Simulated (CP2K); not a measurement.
**PM6 run of C2H6AlFSi (SMILES C=C(F)[SiH2][AlH2])**

What is the vertical electron affinity of C2H6AlFSi at PM6? 

Program for the calculation: CP2K 2026.2.

1 further run of the same task is left out (set aside as unsound or not needed).

## 1. The system as given

C2H6AlFSi has 11 atoms, charge 0, and is taken as a singlet. SMILES: `C=C(F)[SiH2][AlH2]`. The shape comes from GFN2-xTB, which is rough for such elements, and wasn't checked as a minimum. This is one conformer, not always the lowest.

Bond lengths: C1–C2 1.324 Å, C2–F3 1.361 Å, C2–Si4 1.917 Å, Si4–Al5 2.433 Å, C1–H6 1.077 Å, C1–H7 1.078 Å, Si4–H8 1.478 Å, Si4–H9 1.483 Å, Al5–H10 1.562 Å, Al5–H11 1.566 Å. Some angles: C1–C2–F3 118.3°, C1–C2–Si4 125.8°, F3–C2–Si4 115.3°, C2–Si4–Al5 87.1°, C2–C1–H6 119.2°, C2–C1–H7 123.0°, C2–Si4–H8 104.1°, C2–Si4–H9 104.5°, Al5–Si4–H8 126.9°, Al5–Si4–H9 123.0°.

## 2. A single-point energy at PM6

molecule.xyz reads:

```xyz
11

C      1.331760     0.734580     0.787560
C      0.684580    -0.420600     0.760740
F      1.414270    -1.569450     0.749480
Si    -1.198660    -0.643770     0.481280
Al    -0.843440     0.235900    -1.758900
H      0.767730     1.652080     0.809340
H      2.405480     0.803780     0.855550
H     -1.453340    -2.051700     0.850430
H     -1.830230     0.143890     1.568150
H      0.356110     1.199050    -2.031120
H     -1.634260    -0.083780    -3.072510
```

gas.inp reads:

```
&GLOBAL
 PROJECT_NAME gas
 RUN_TYPE ENERGY
 PRINT_LEVEL MEDIUM
&END GLOBAL

&FORCE_EVAL
 METHOD QUICKSTEP
 &DFT
  &QS
   METHOD PM6
   EPS_DEFAULT 1.0E-10
   &SE
    &COULOMB
     CUTOFF [angstrom] 50
     RC_RANGE [angstrom] 0
    &END COULOMB
    &EXCHANGE
     CUTOFF [angstrom] 50
     RC_RANGE [angstrom] 0
    &END EXCHANGE
   &END SE
  &END QS
  &POISSON
   PERIODIC NONE
   POISSON_SOLVER ANALYTIC
  &END POISSON
  &SCF
   SCF_GUESS ATOMIC
   EPS_SCF 1.0E-06
   MAX_SCF 100
   ADDED_MOS 4
   &DIAGONALIZATION
    ALGORITHM STANDARD
   &END DIAGONALIZATION
   &MIXING
    METHOD DIRECT_P_MIXING
    ALPHA 0.4
   &END MIXING
  &END SCF
  &PRINT
   &MOMENTS
    PERIODIC F
    REFERENCE COM
    MAX_MOMENT 1
   &END MOMENTS
   &MO ON
    ENERGIES T
    OCCUPATION_NUMBERS T
    NDIGITS 6
    &EACH
     QS_SCF 0
    &END EACH
    ADD_LAST NUMERIC
   &END MO
   &HIRSHFELD OFF
   &END HIRSHFELD
  &END PRINT
 &END DFT
 &SUBSYS
  &CELL
   ABC 16.2 15.7 16.6
   PERIODIC NONE
  &END CELL
  &TOPOLOGY
   COORD_FILE_NAME molecule.xyz
   COORD_FILE_FORMAT XYZ
   &CENTER_COORDINATES
   &END CENTER_COORDINATES
  &END TOPOLOGY
 &END SUBSYS
&END FORCE_EVAL
```

Started as:

```console
$ OMP_NUM_THREADS=1 cp2k.psmp -i gas.inp -o gas.out
```

The log of the run:

```text
CP2K| version string:                                       CP2K version 2026.2
[...]
 GLOBAL| Method name                                                        CP2K
[...]
 GLOBAL| Run type                                                         ENERGY
[...]
                             - Atoms:                                         11
[...]
                             - Spherical basis functions:                     36
[...]
 Number of electrons:                                                         28
[...]
     1 P_Mix/Diag. 0.40E+00    0.0     0.96179579       -27.3967526620 -2.74E+01
[...]
    19 DIIS/Diag.  0.20E-06    0.0     0.00000044       -33.8473156901 -4.54E-12
  *** SCF run converged in    19 steps ***
  Core-core repulsion energy [eV]:                           1726.98833745056550
  Core Hamiltonian energy [eV]:                             -1481.73580977235747
  Two-electron integral energy [eV]:                        -2332.56965487238267
  Electronic energy [eV]:                                   -2648.02063720854858
  Total energy [eV]:                                         -921.03229975798331
  Atomic reference energy [eV]:                               919.87630027628506
  Heat of formation [kcal/mol]:                               -26.65798345346130
[...]
 SE_DIPOLE| Moment [Debye]          2.12084255      -1.11999857       0.22621590
 SE_DIPOLE| Derivative [a.u.]       0.00000000       0.00000000       0.00000000
 ENERGY| Total FORCE_EVAL ( QS ) energy [hartree]            -33.847315690123210
[...]
```

Run time: 1 s. Hardware: 1 thread of Intel Xeon Platinum 8259CL at 2.50GHz (Skylake/Cascade Lake), shared host; peak memory 0.19 GiB.

## 3. The doublet anion

molecule.xyz is that of step 2.

job.inp reads:

```
&GLOBAL
  PROJECT job
  RUN_TYPE ENERGY
  PRINT_LEVEL MEDIUM
&END GLOBAL

&FORCE_EVAL
  METHOD QS
  &DFT
    CHARGE -1
    MULTIPLICITY 2
    SPIN_POLARIZED T
    &QS
      METHOD PM6
      EPS_DEFAULT 1.0E-10
      &SE
        &COULOMB
          CUTOFF [angstrom] 50
          RC_RANGE [angstrom] 0
        &END COULOMB
        &EXCHANGE
          CUTOFF [angstrom] 50
          RC_RANGE [angstrom] 0
        &END EXCHANGE
      &END SE
    &END QS
    &POISSON
      PERIODIC NONE
      POISSON_SOLVER ANALYTIC
    &END POISSON
    &SCF
      SCF_GUESS ATOMIC
      EPS_SCF 1.0E-06
      MAX_SCF 150
      ADDED_MOS 2
      &DIAGONALIZATION
        ALGORITHM STANDARD
      &END DIAGONALIZATION
      &MIXING
        METHOD DIRECT_P_MIXING
        ALPHA 0.4
      &END MIXING
    &END SCF
    &PRINT
      &MOMENTS
        PERIODIC F
        REFERENCE COM
        MAX_MOMENT 1
      &END MOMENTS
      &MO ON
        ENERGIES T
        OCCUPATION_NUMBERS T
        NDIGITS 6
        &EACH
          QS_SCF 0
        &END EACH
        ADD_LAST NUMERIC
      &END MO
      &HIRSHFELD OFF
      &END HIRSHFELD
    &END PRINT
  &END DFT
  &SUBSYS
    &CELL
      ABC 16.2 15.7 16.6
      PERIODIC NONE
    &END CELL
    &TOPOLOGY
      COORD_FILE_NAME molecule.xyz
      COORD_FILE_FORMAT XYZ
      &CENTER_COORDINATES
      &END CENTER_COORDINATES
    &END TOPOLOGY
  &END SUBSYS
&END FORCE_EVAL
```

Started as:

```console
$ OMP_NUM_THREADS=1 cp2k.psmp job.inp > job.out
```

The log of the run:

```text
CP2K| version string:                                       CP2K version 2026.2
[...]
 GLOBAL| Method name                                                        CP2K
[...]
 GLOBAL| Run type                                                         ENERGY
[...]
                             - Atoms:                                         11
[...]
                             - Spherical basis functions:                     36
[...]
 Number of electrons:                                                         15
[...]
     1 P_Mix/Diag. 0.40E+00    0.0     0.48042532       -26.8825082963 -2.69E+01
[...]
    44 DIIS/Diag.  0.41E-06    0.0     0.00000033       -33.8816819415 -3.56E-12
  *** SCF run converged in    44 steps ***
  Core-core repulsion energy [eV]:                           1726.98833745056550
  Core Hamiltonian energy [eV]:                             -1505.81071938512673
  Two-electron integral energy [eV]:                        -2286.29014216486939
  Electronic energy [eV]:                                   -2648.95579046756120
  Total energy [eV]:                                         -921.96745301699582
  Atomic reference energy [eV]:                               919.87630027628506
  Heat of formation [kcal/mol]:                               -48.22313162167723
[...]
 SE_DIPOLE| Moment [Debye]         -1.65162922      -0.03435139      -2.58997337
 SE_DIPOLE| Derivative [a.u.]       0.00000000       0.00000000       0.00000000
 ENERGY| Total FORCE_EVAL ( QS ) energy [hartree]            -33.881681941539973
[...]
```

It took 1.3 s on 1 thread of Intel Xeon Platinum 8259CL at 2.50GHz (Skylake/Cascade Lake), shared host; peak memory 0.19 GiB.

## 4. Summary of results

Level: PM6.

```
                                         quantity           value
                  singlet C2H6AlFSi: total energy    -33.84732 Eh
                 singlet C2H6AlFSi: dipole moment          2.41 D
                   singlet C2H6AlFSi: HOMO energy        -9.83 eV
                   singlet C2H6AlFSi: LUMO energy        -0.74 eV
                 singlet C2H6AlFSi: HOMO–LUMO gap         9.09 eV
             singlet C2H6AlFSi: heat of formation  -26.7 kcal/mol
                      doublet anion: total energy    -33.88168 Eh
doublet anion: HOMO energy (highest over α and β)        -1.15 eV
 doublet anion: LUMO energy (lowest over α and β)         3.97 eV
                 doublet anion: heat of formation  -48.2 kcal/mol
vertical electron affinity (to the doublet anion)        0.935 eV
```

At fixed nuclei the extra electron is bound by 0.94 eV (21.6 kcal/mol). A minimal valence basis can't be trusted even for the sign of an electron affinity.
